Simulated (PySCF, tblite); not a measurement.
# C2H11GeNSi: geometry, infrared bands and NMR shifts

Aim: predict the infrared bands and NMR shifts of C2H11GeNSi (`C[NH][GeH2][CH2][SiH3]`).

Computed with tblite 0.8.0 and PySCF 2.14.0, with density-fitted response routines of our own, on a single molecule in the gas phase. Atoms are numbered from 0 throughout.

## 1. The starting structure

16 atoms, charge 0, multiplicity 1; geometry from: force field or distance geometry start.

Bonds of the start (Å): C0–N1 1.46, N1–Ge2 1.87, Ge2–C3 1.93, C3–Si4 1.87, C0–H5 1.10, C0–H6 1.12, C0–H7 1.12, N1–H8 1.03, Ge2–H9 1.56, Ge2–H10 1.55, C3–H11 1.11, C3–H12 1.12, Si4–H13 1.46, Si4–H14 1.48, Si4–H15 1.47.

## 2. Optimising the geometry with GFN2-xTB

The job: settings as JSON, then the geometry in Å.

```
{"job": {"kind": "relax", "xc": "GFN2-xTB", "basis": "xTB"}, "charge": 0, "multiplicity": 1}
C     -2.034100     0.319300     0.767300
N     -1.093900     1.235200     0.130200
Ge    -0.148700     0.307300    -1.195700
C      0.962000    -1.065200    -0.422000
Si     2.116700    -0.310500     0.845800
H     -1.510600    -0.504000     1.278900
H     -2.747900    -0.092400     0.013000
H     -2.622300     0.880600     1.536000
H     -1.630000     1.980500    -0.336300
H     -1.167300    -0.337800    -2.180700
H      0.737800     1.308200    -1.972600
H      1.552800    -1.565200    -1.210700
H      0.319400    -1.828500     0.096000
H      1.335100     0.326500     1.902800
H      2.954600     0.709900     0.179700
H      2.968900    -1.355100     1.429400
```

Run with:

```sh
$ OMP_NUM_THREADS=1 python probes_run.py task.json out
```

This one command runs all jobs of the session in turn.

The program printed:

```text
step      E/eV     max force
  0    -447.36028    1.265
  1    -447.43652    0.552
  2    -447.46491    0.436
  3    -447.48207    0.415
  4    -447.49755    0.347
  5    -447.50670    0.263
  6    -447.51599    0.287
  7    -447.52435    0.288
  8    -447.53258    0.287
  9    -447.53861    0.195
 10    -447.54282    0.144
 11    -447.54610    0.159
 12    -447.54959    0.189
 13    -447.55324    0.189
 14    -447.55618    0.137
 15    -447.55828    0.095
 16    -447.56014    0.101
 17    -447.56220    0.142
 18    -447.56440    0.135
 19    -447.56619    0.092
 20    -447.56730    0.082
 21    -447.56809    0.077
 22    -447.56895    0.090
 23    -447.57001    0.091
 24    -447.57104    0.077
 25    -447.57182    0.062
 26    -447.57243    0.069
 27    -447.57308    0.071
 28    -447.57387    0.085
 29    -447.57476    0.081
 30    -447.57565    0.072
 31    -447.57650    0.065
 32    -447.57739    0.085
 33    -447.57832    0.090
 34    -447.57917    0.074
 35    -447.57982    0.074
 36    -447.58032    0.066
 37    -447.58076    0.066
 38    -447.58116    0.050
 39    -447.58151    0.049
 40    -447.58176    0.043
 41    -447.58195    0.053
 42    -447.58211    0.041
 43    -447.58226    0.029
 44    -447.58240    0.028
 45    -447.58251    0.029
 46    -447.58260    0.024
 47    -447.58269    0.023
 48    -447.58276    0.021
 49    -447.58286    0.031
 50    -447.58298    0.040
 51    -447.58312    0.036
 52    -447.58326    0.025
 53    -447.58335    0.023
 54    -447.58342    0.022
 55    -447.58349    0.024
 56    -447.58357    0.023
 57    -447.58367    0.025
 58    -447.58380    0.032
 59    -447.58393    0.035
 60    -447.58407    0.032
 61    -447.58423    0.029
 62    -447.58439    0.029
 63    -447.58455    0.028
 64    -447.58467    0.028
 65    -447.58476    0.020
 66    -447.58483    0.022
 67    -447.58492    0.020
 68    -447.58501    0.019
 69    -447.58510    0.019
 70    -447.58518    0.018
 71    -447.58525    0.020
 72    -447.58533    0.018
 73    -447.58540    0.022
 74    -447.58546    0.021
 75    -447.58549    0.015
 76    -447.58552    0.013
 77    -447.58555    0.016
 78    -447.58558    0.024
 79    -447.58562    0.022
 80    -447.58564    0.012
 81    -447.58567    0.012
 82    -447.58570    0.022
 83    -447.58577    0.037
 84    -447.58586    0.045
 85    -447.58596    0.032
 86    -447.58603    0.017
 87    -447.58606    0.015
 88    -447.58610    0.027
 89    -447.58615    0.034
 90    -447.58621    0.027
 91    -447.58625    0.012
 92    -447.58626    0.010
 93    -447.58627    0.011
 94    -447.58629    0.013
 95    -447.58630    0.009
```

Step by step: (not every step is listed)

| step | energy from step 0 (eV) | largest force (eV/Å) |
| --- | --- | --- |
| 0 | 0.0000 | 1.2654 |
| 1 | -0.0762 | 0.5525 |
| 2 | -0.1046 | 0.4360 |
| 3 | -0.1218 | 0.4152 |
| 4 | -0.1373 | 0.3467 |
| 5 | -0.1464 | 0.2632 |
| 6 | -0.1557 | 0.2872 |
| 7 | -0.1641 | 0.2878 |
| 8 | -0.1723 | 0.2872 |
| 16 | -0.1999 | 0.1006 |
| 24 | -0.2108 | 0.0772 |
| 32 | -0.2171 | 0.0849 |
| 40 | -0.2215 | 0.0429 |
| 48 | -0.2225 | 0.0210 |
| 56 | -0.2233 | 0.0231 |
| 64 | -0.2244 | 0.0276 |
| 72 | -0.2251 | 0.0181 |
| 80 | -0.2254 | 0.0116 |
| 88 | -0.2258 | 0.0273 |
| 90 | -0.2259 | 0.0272 |
| 91 | -0.2260 | 0.0117 |
| 92 | -0.2260 | 0.0104 |
| 93 | -0.2260 | 0.0110 |
| 94 | -0.2260 | 0.0132 |
| 95 | -0.2260 | 0.0092 |

Close pairs (by a distance rule), those that changed most:

```
   bond  before (Å)  after (Å)  change (Å)
 N1–Ge2       1.874      1.821      -0.053
Ge2–H10       1.546      1.506      -0.041
 Ge2–C3       1.928      1.967      +0.040
 C3–H12       1.124      1.090      -0.034
  C0–H7       1.119      1.092      -0.027
 Ge2–H9       1.557      1.531      -0.026
 C3–Si4       1.874      1.899      +0.025
  C0–H6       1.117      1.096      -0.021
```

The end geometry stands in the next job.

## 3. Vibrational analysis with GFN2-xTB

The job: settings as JSON, then the geometry in Å.

```
{"job": {"kind": "ir", "xc": "GFN2-xTB", "basis": "xTB"}, "charge": 0, "multiplicity": 1}
C     -2.051095     0.358194     0.828470
N     -1.169912     1.086707    -0.065839
Ge    -0.164676     0.249800    -1.333240
C      1.004311    -1.063530    -0.450424
Si     2.079619    -0.289600     0.909533
H     -1.541936    -0.545047     1.161877
H     -2.999387     0.064046     0.363364
H     -2.275959     0.968728     1.705761
H     -1.611673     1.942766    -0.372553
H     -0.983664    -0.433025    -2.431667
H      0.578992     1.385941    -1.983602
H      1.639216    -1.525223    -1.205840
H      0.391883    -1.862790    -0.033137
H      1.244124     0.293110     1.959407
H      2.944898     0.735339     0.320634
H      2.907661    -1.356473     1.488229
```

The program printed:

```text
mode    cm-1     km/mol
  1      47.8      0.06
  2      84.5      0.29
  3     113.7      1.71
  4     126.9      0.37
  5     152.8      2.19
  6     179.6      2.14
  7     264.9      5.23
  8     423.7     67.79
  9     483.7      7.30
 10     493.3     28.63
 11     495.4     62.30
 12     589.5     73.06
 13     617.4      7.03
 14     643.5     11.80
 15     673.7    266.79
 16     720.5    279.79
 17     761.7     35.57
 18     779.4    220.27
 19     783.9    147.89
 20     797.1    582.37
 21     837.1    144.41
 22     993.7      0.77
 23    1049.3     19.82
 24    1098.0     43.85
 25    1102.2     65.86
 26    1120.2     23.20
 27    1331.7     23.49
 28    1422.1      2.19
 29    1442.6      0.56
 30    1491.5      1.95
 31    1505.9      1.83
 32    1767.7    544.27
 33    1966.5    430.90
 34    2214.0    370.93
 35    2244.9    295.87
 36    2265.1    269.02
 37    2893.1     80.56
 38    2963.1     44.31
 39    2965.7     57.22
 40    2977.9     27.13
 41    3007.1     36.97
 42    3401.0      6.96
```

Which atoms move in the most intense modes:

| cm⁻¹ | km/mol | atoms |
| --- | --- | --- |
| 674 | 266.8 | H9 23 %, C3 18 %, H12 13 % |
| 720 | 279.8 | H10 34 %, C3 17 %, H12 12 %, H11 11 % |
| 797 | 582.4 | H15 30 %, H13 22 %, Si4 16 %, H14 13 % |
| 1768 | 544.3 | H9 97 % |
| 1966 | 430.9 | H10 97 % |
| 2214 | 370.9 | H15 97 % |
| 2245 | 295.9 | H14 97 % |
| 2265 | 269.0 | H13 97 % |

## 4. Shielding tensors: PBE0/pcSseg-1

Same as in step 3 but for these lines:

```diff
@@ -1,2 +1,2 @@
-{"job": {"kind": "ir", "xc": "GFN2-xTB", "basis": "xTB"}, "charge": 0, "multiplicity": 1}
+{"job": {"kind": "nmr", "xc": "PBE0", "basis": "pcSseg-1"}, "charge": 0, "multiplicity": 1}
 C     -2.051095     0.358194     0.828470
```

With the program's defaults for keys left out, this is: GIAO PBE0/pcSseg-1 NMR shielding, non-relativistic, gas phase.

The program printed:

```text
coarse grid: 56504 points
cycle   1  E = -2503.1879462992  dE = -5.452e-01  |g| = 9.451e-01  |ddm| = 3.516e+00
cycle   2  E = -2503.1261067948  dE =  6.184e-02  |g| = 1.047e+00  |ddm| = 1.131e+00
cycle   3  E = -2503.2688770349  dE = -1.428e-01  |g| = 1.406e-01  |ddm| = 7.774e-01
cycle   4  E = -2503.2726591821  dE = -3.782e-03  |g| = 5.573e-02  |ddm| = 1.441e-01
cycle   5  E = -2503.2731777812  dE = -5.186e-04  |g| = 8.087e-03  |ddm| = 4.581e-02
cycle   6  E = -2503.2731927319  dE = -1.495e-05  |g| = 2.708e-03  |ddm| = 1.039e-02
cycle   7  E = -2503.2731944535  dE = -1.722e-06  |g| = 5.817e-04  |ddm| = 2.635e-03
final grid: 117464 points
cycle   8  E = -2503.2732060119  dE = -4.974e-08  |g| = 7.276e-04  |ddm| = 2.260e-03
cycle   9  E = -2503.2732059221  dE =  8.982e-08  |g| = 9.820e-04  |ddm| = 1.447e-03
cycle  10  E = -2503.2732061342  dE = -2.120e-07  |g| = 7.365e-05  |ddm| = 8.073e-04
cycle  11  E = -2503.2732061354  dE = -1.269e-09  |g| = 2.145e-05  |ddm| = 9.202e-05
cycle  12  E = -2503.2732061355  dE = -7.276e-11  |g| = 3.090e-06  |ddm| = 1.618e-05
converged SCF energy = -2503.2732061355

GIAO shielding tensors (ppm)
atom      isotropic    diamagn.    paramagn.     s11        s22        s33       span
  0 C      153.039     244.177     -91.138    128.260    144.427    186.431     58.171
  1 N      255.827     322.861     -67.034    218.797    244.830    303.854     85.057
  2 Ge    1390.113    2756.429   -1366.316   1263.284   1375.781   1531.273    267.989
  3 C      198.733     255.915     -57.182    188.617    201.605    205.978     17.361
  4 Si     423.043     879.448    -456.405    398.766    405.675    464.688     65.922
  5 H       29.349      31.579      -2.230     24.087     29.326     34.634     10.546
  6 H       28.925      28.610       0.315     23.652     26.351     36.772     13.120
  7 H       28.718      28.757      -0.039     23.762     26.025     36.367     12.605
  8 H       32.256      32.783      -0.527     21.529     30.467     44.773     23.244
  9 H       26.500      29.330      -2.831     19.391     21.542     38.566     19.175
 10 H       27.319      30.330      -3.012     21.330     22.010     38.616     17.286
 11 H       31.956      30.513       1.444     25.988     28.748     41.133     15.146
 12 H       31.320      32.533      -1.213     26.213     29.055     38.692     12.479
 13 H       27.591      29.673      -2.082     23.126     27.496     32.152      9.026
 14 H       27.785      29.142      -1.357     24.113     25.951     33.291      9.178
 15 H       27.552      28.382      -0.830     23.763     25.098     33.794     10.030
```

Wall time 1.9 min (1 thread of Intel Xeon at 2.50GHz, shared host); peak memory 0.73 GiB.

Shifts follow as δ = σ(reference) − σ, with reference shieldings (ppm) from runs at the same level and on the same kind of geometry: ¹H TMS 31.72, ¹³C TMS 186.9, ²⁹Si TMS 349.2, ¹⁵N NH3 267.7, ⁷³Ge GeMe4 1331. The references are single molecules in the gas phase, so shifts against H2O, NH3, PH3, H3PO4 or CFCl3 are not on the usual liquid scales and can be off by tens of ppm. Atoms listed in one row are averaged.

| atoms | environment | σ (ppm) | δ (ppm) |
| --- | --- | --- | --- |
| C0 | methyl carbon bonded to N | 153.0 | 33.9 |
| C3 | sp3 CH2 bonded to Ge and Si | 198.7 | -11.8 |
| H9, H10 | hydrogen on a germanium bonded to C, N | 26.91 | 4.81 |
| H13, H14, H15 | hydrogen on a silicon bonded to C | 27.64 | 4.07 |
| H5, H6, H7 | hydrogen on a methyl carbon bonded to N | 29.00 | 2.72 |
| H11, H12 | hydrogen on an sp3 CH2 bonded to Ge and Si | 31.64 | 0.08 |
| H8 | hydrogen on a nitrogen bonded to C, Ge | 32.26 | -0.54 |
| N1 | nitrogen bonded to C, Ge, H | 255.8 | 11.9 |
| Ge2 | germanium bonded to C, N, 2 H | 1390 | -59 |
| Si4 | silicon bonded to C, 3 H | 423.0 | -73.9 |

Charges from the same density, by scheme (e):

```csv
atoms,Mulliken,IAO,Hirshfeld,ESP fit
C0,-0.09,-0.30,-0.08,-0.07
N1,-0.75,-0.64,-0.25,-0.70
Ge2,0.60,0.76,0.37,0.52
C3,-0.80,-0.80,-0.24,-0.50
Si4,0.51,0.61,0.30,0.41
```

Mayer bond orders: C0–N1 0.97, N1–Ge2 0.89, Ge2–C3 0.96, C3–Si4 0.90.

Orbitals, density, ELF and potential are computed afterwards from the orbital file.

Frontier orbitals at PBE0/pcSseg-1, with the share of their density that lies nearest to each atom:

```csv
orbital,energy (eV),lies on
HOMO,-6.48,"N1 62 %; H6, H9 about 9 % each; H8 7 %"
LUMO,0.76,5 H atoms about 11 % each; C3 9 %; Si4 9 %
```

ELF in a plane through or near 5 of the atoms.

Ten even steps from ' ' (0.00) to '@' (1.00):
```
                                                        
                                                        
                                                        
                                                        
          ----..                                        
      ..##@@@@**..  ....        ::..  ....              
      ##@@@@@@@@**::....      ##@@%%==::::              
    ..%%@@@@@@@@##::....      @@@@@@##------..          
      **@@@@@@%%======::..    ++@@@@++##@@@@@@==        
        --==--::==%%##**==..    ..--==%%@@@@@@**        
              ..++##::::**==::      ..++@@@@@@==        
              ==%%%%::::%%**--::::..      ....          
            ::%%@@@@%%****--::::==--                    
            ::%%@@@@**::----==##@@%%==                  
              ..==--..  ..++@@@@@@@@@@==                
                          **@@@@@@@@@@++                
                          ==%%@@@@@@**..                
                            ..::::..                    
                                                        
                                                        
```
The map spans 11.6 Å across and 10.1 Å up, centred on the molecule. Atoms in the plane (x, y in Å): C3 (-1.3, -0.5), H5 (1.3, 1.2), H6 (2.9, 0.4), H9 (0.9, -2.4), H11 (-2.0, -1.3).

log10 of the density (e/Å³) in the same plane.

Values, 10 rows by 14 columns:
```
-4.0 -4.0 -4.0 -4.0 -4.0 -4.0 -4.0 -4.0 -4.0 -4.0 -4.0 -4.0 -4.0 -4.0
-4.0 -4.0 -4.0 -3.8 -3.7 -3.7 -3.9 -4.0 -4.0 -4.0 -4.0 -4.0 -4.0 -4.0
-4.0 -3.4 -2.5 -2.2 -2.2 -2.3 -2.6 -2.9 -2.5 -2.2 -2.4 -3.1 -4.0 -4.0
-4.0 -2.7 -1.4 -0.6 -1.0 -1.4 -1.9 -1.9 -0.8 -0.6 -1.1 -2.1 -3.3 -4.0
-3.9 -2.6 -1.4 -0.5 -0.6 -0.7 -1.2 -1.5 -0.2  0.2  0.1 -1.1 -2.6 -4.0
-4.0 -3.3 -2.4 -1.6 -0.6  0.4 -0.1 -0.9 -1.1 -0.9 -0.6 -1.4 -2.8 -4.0
-4.0 -4.0 -3.4 -1.8 -0.4 -0.1 -0.4 -0.3 -0.6 -1.5 -2.4 -3.1 -4.0 -4.0
-4.0 -4.0 -4.0 -2.8 -1.8 -1.6 -1.3 -0.5  0.2 -1.2 -2.6 -3.9 -4.0 -4.0
-4.0 -4.0 -4.0 -4.0 -3.7 -3.0 -2.3 -1.6 -1.3 -2.0 -3.1 -4.0 -4.0 -4.0
-4.0 -4.0 -4.0 -4.0 -4.0 -4.0 -3.5 -3.1 -3.0 -3.3 -4.0 -4.0 -4.0 -4.0
```
The map spans 11.6 Å across and 10.1 Å up, centred on the molecule. Atoms in the plane (x, y in Å): C3 (-1.3, -0.5), H5 (1.3, 1.2), H6 (2.9, 0.4), H9 (0.9, -2.4), H11 (-2.0, -1.3).

On the surface of density 0.002 e/bohr³ the electrostatic potential runs from -1.27 V near N1 to 1.14 V near H8.

## 5. Outcome

| quantity | value |
| --- | --- |
| strongest single infrared mode (GFN2-xTB) | 797 cm⁻¹, 582 km/mol |
| zero-point energy (GFN2-xTB) | 73.3 kcal/mol |
| ¹³C shifts against TMS (PBE0/pcSseg-1) | 33.9, -11.8 ppm |
| ¹H shifts against TMS (PBE0/pcSseg-1, means over atoms taken as alike) | 4.81, 4.07, 2.72, 0.08, -0.54 ppm |
| ¹⁵N shifts against NH3 (PBE0/pcSseg-1) | 11.9 ppm |
| ⁷³Ge shifts against GeMe4 (PBE0/pcSseg-1) | -59 ppm |
| ²⁹Si shifts against TMS (PBE0/pcSseg-1) | -73.9 ppm |
| surface potential, least and greatest | -1.27 V and 1.14 V |

**Reading.** Relaxing lowered the energy by 0.226 eV in 95 steps; the close pair that moved most is N1–Ge2, from 1.874 to 1.821 Å. All 42 modes are real, so the xTB geometry is a minimum. The strongest single mode, at 797 cm⁻¹, is spread over several atoms, H15, H13, Si4, H14 among them. Unscaled tight-binding wavenumbers are off by several per cent, some by more. Its intensities can rank the bands wrongly. C0 (methyl carbon bonded to N) lies farthest downfield among carbon, at 33.9 ppm; deshielded by the electronegative neighbour. At PBE0/pcSseg-1: The largest span, 268 ppm, is at Ge2, where the paramagnetic term is -1366 ppm. Spin-orbit coupling is left out, which matters for shieldings and couplings at and beside the heavy atoms.
